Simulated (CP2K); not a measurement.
# GeH2Cl (SMILES [Cl][GeH2]) at GFN1-xTB

What is the vertical ionisation energy of GeH2Cl at GFN1-xTB? 

The results are computed with CP2K 2026.2.

7 further runs of the same task are left out: 5 that didn't finish, 2 set aside as unsound or not needed. Runs told in other sessions of the task aren't counted.

**1. The molecule**

GeH2Cl has 4 atoms, charge 0, and is taken as a doublet. As SMILES, `[Cl][GeH2]`. Geometry: relaxed at PBE0-D4/def2-TZVP.

Bond lengths: Cl1–Ge2 2.156 Å, Ge2–H3 1.546 Å, Ge2–H4 1.546 Å. Angles: Cl1–Ge2–H3 106.8°, Cl1–Ge2–H4 106.8°, H3–Ge2–H4 112.3°.

**2. The energy at GFN1-xTB**

run.inp

```
&GLOBAL
   PROJECT_NAME run
   RUN_TYPE ENERGY
   PRINT_LEVEL MEDIUM
&END GLOBAL

&FORCE_EVAL
   METHOD Quickstep
   &DFT
      MULTIPLICITY 2
      UNRESTRICTED_KOHN_SHAM T
      ! Quickstep
      &QS
         METHOD XTB
         EPS_DEFAULT 1.0E-10
         &XTB
            GFN_TYPE 1
            CHECK_ATOMIC_CHARGES F
         &END XTB
      &END QS
      &POISSON
         PERIODIC NONE
         POISSON_SOLVER ANALYTIC
      &END POISSON
      ! self-consistent field
      &SCF
         SCF_GUESS ATOMIC
         EPS_SCF 1.0E-07
         MAX_SCF 150
         ADDED_MOS 2
         &DIAGONALIZATION
            ALGORITHM STANDARD
         &END DIAGONALIZATION
         &MIXING
            METHOD DIRECT_P_MIXING
            ALPHA 0.4
         &END MIXING
         &SMEAR ON
            METHOD FERMI_DIRAC
            ELECTRONIC_TEMPERATURE [K] 300
            FIXED_MAGNETIC_MOMENT 1.0
         &END SMEAR
      &END SCF
      ! extra output
      &PRINT
         &MOMENTS
            PERIODIC F
            REFERENCE COM
            MAX_MOMENT 1
         &END MOMENTS
         &MO ON
            ENERGIES T
            OCCUPATION_NUMBERS T
            NDIGITS 6
            &EACH
               QS_SCF 0
            &END EACH
            ADD_LAST NUMERIC
         &END MO
         &HIRSHFELD OFF
         &END HIRSHFELD
      &END PRINT
   &END DFT
   ! structure
   &SUBSYS
      &CELL
         ABC 12.9 10.8 12.5
         PERIODIC NONE
      &END CELL
      &COORD
         SCALED T
         Cl   0.38580233   0.53501389   0.60030800
         Ge   0.51522868   0.46498611   0.50950000
         H    0.51259302   0.53079167   0.39969200
         H    0.61419767   0.49622685   0.57381200
      &END COORD
   &END SUBSYS
&END FORCE_EVAL
```

On the command line:

```
$ OMP_NUM_THREADS=1 cp2k.psmp -i run.inp -o run.out
```

Log:

```text
CP2K| version string:                                       CP2K version 2026.2
[...]
 GLOBAL| Method name                                                        CP2K
[...]
 GLOBAL| Run type                                                         ENERGY
[...]
                             - Atoms:                                          4
[...]
                             - Spherical basis functions:                     22
[...]
 Number of electrons:                                                          7
[...]
 *** WARNING in qs_mo_occupation.F:754 :: Fermi-Dirac smearing includes ***
 *** the last MO => Add more MOs for proper smearing.                   ***
 *** WARNING in qs_mo_occupation.F:754 :: Fermi-Dirac smearing includes ***
 *** the last MO => Add more MOs for proper smearing.                   ***
     1 P_Mix/Diag. 0.40E+00    0.0     0.56095869        -6.9123425697 -6.91E+00
[...]
    13 DIIS/Diag.  0.33E-07    0.0     0.00000006        -6.9917896338 -8.31E-12
  *** SCF run converged in    13 steps ***
[...]
  Fermi energy:                                                -0.31625197789160
[...]
 TB_DIPOLE| Moment [Debye]          0.51716293      -0.58741046      -0.41204129
 TB_DIPOLE| Derivative [a.u.]       0.00000000       0.00000000       0.00000000
[...]
 ENERGY| Total FORCE_EVAL ( QS ) energy [hartree]             -6.991789633773637
[...]
```

It took 0.89 s on 1 thread of Intel Xeon 6975P-C (Granite Rapids), shared host; peak memory 0.19 GiB.

**3. The singlet cation at the same level**

calc.inp

```
&GLOBAL
    PROJECT calc
    RUN_TYPE ENERGY
    PRINT_LEVEL MEDIUM
&END

&FORCE_EVAL
    METHOD QUICKSTEP
    &DFT
        CHARGE 1
        MULTIPLICITY 1
        &QS
            METHOD XTB
            EPS_DEFAULT 1.0E-10
            &XTB
                GFN_TYPE 1
                CHECK_ATOMIC_CHARGES F
            &END
        &END
        &POISSON
            PERIODIC NONE
            POISSON_SOLVER ANALYTIC
        &END
        &SCF
            SCF_GUESS ATOMIC
            EPS_SCF 1.0E-07
            MAX_SCF 40
            &OT ON
                MINIMIZER CG
                PRECONDITIONER FULL_SINGLE_INVERSE
            &END
            &OUTER_SCF
                EPS_SCF 1.0E-07
                MAX_SCF 10
            &END
        &END
        &PRINT
            &MOMENTS
                PERIODIC F
                REFERENCE COM
                MAX_MOMENT 1
            &END
            &MO_CUBES
                NLUMO 3
                NHOMO -1
                WRITE_CUBE F
            &END
            &HIRSHFELD OFF
            &END
        &END
    &END
    &SUBSYS
        &CELL
            ABC [angstrom] 12.9 10.8 12.5
            PERIODIC NONE
        &END
        &COORD
            SCALED T
            Cl   0.38580233   0.53501389   0.60030800
            Ge   0.51522868   0.46498611   0.50950000
            H    0.51259302   0.53079167   0.39969200
            H    0.61419767   0.49622685   0.57381200
        &END
    &END
&END
```

On the command line:

```
$ OMP_NUM_THREADS=1 cp2k.psmp -i calc.inp -o calc.out
```

Log:

```text
CP2K| version string:                                       CP2K version 2026.2
[...]
 GLOBAL| Method name                                                        CP2K
[...]
 GLOBAL| Run type                                                         ENERGY
[...]
                             - Atoms:                                          4
[...]
                             - Spherical basis functions:                     22
[...]
 Number of electrons:                                                         12
[...]
     1 OT CG       0.80E-01    0.0     0.40418886        -6.1999273489 -6.20E+00
[...]
    32 OT CG       0.61E-01    0.0     0.00000007        -6.5231213857 -7.46E-14
  *** SCF run converged in    32 steps ***
[...]
 TB_DIPOLE| Moment [Debye]          1.31393594      -0.00512592      -0.79206257
 TB_DIPOLE| Derivative [a.u.]       0.00000000       0.00000000       0.00000000
[...]
 ENERGY| Total FORCE_EVAL ( QS ) energy [hartree]             -6.523121385700968
[...]
```

It took 1.1 s on 1 thread of Intel Xeon 6975P-C (Granite Rapids), shared host; peak memory 0.2 GiB.

**4. What came out**

Level: GFN1-xTB.

```
                                                 quantity         value
                             doublet GeH2Cl: total energy   -6.99179 Eh
doublet GeH2Cl: dipole moment (from atomic charges alone)        0.88 D
       doublet GeH2Cl: HOMO energy (highest over α and β)      -9.74 eV
        doublet GeH2Cl: LUMO energy (lowest over α and β)      -9.74 eV
                        doublet GeH2Cl: dispersion energy  -2.29 kJ/mol
                             singlet cation: total energy   -6.52312 Eh
                              singlet cation: HOMO energy     -18.46 eV
                        singlet cation: dispersion energy  -2.29 kJ/mol
       vertical ionisation energy (to the singlet cation)     12.753 eV
```

**Reading.** Removing an electron at fixed nuclei costs 12.75 eV (1230 kJ/mol). Only the singlet of the ionised species was computed; a triplet could lie lower. No empirical shift is applied, and without it xTB methods put this difference several eV too high. The dipole (doublet GeH2Cl) comes from point charges on the atoms alone, without atomic dipoles, so it is partial. HOMO and LUMO (doublet GeH2Cl) coincide because both belong to a partly filled level; that is no closing of a gap.
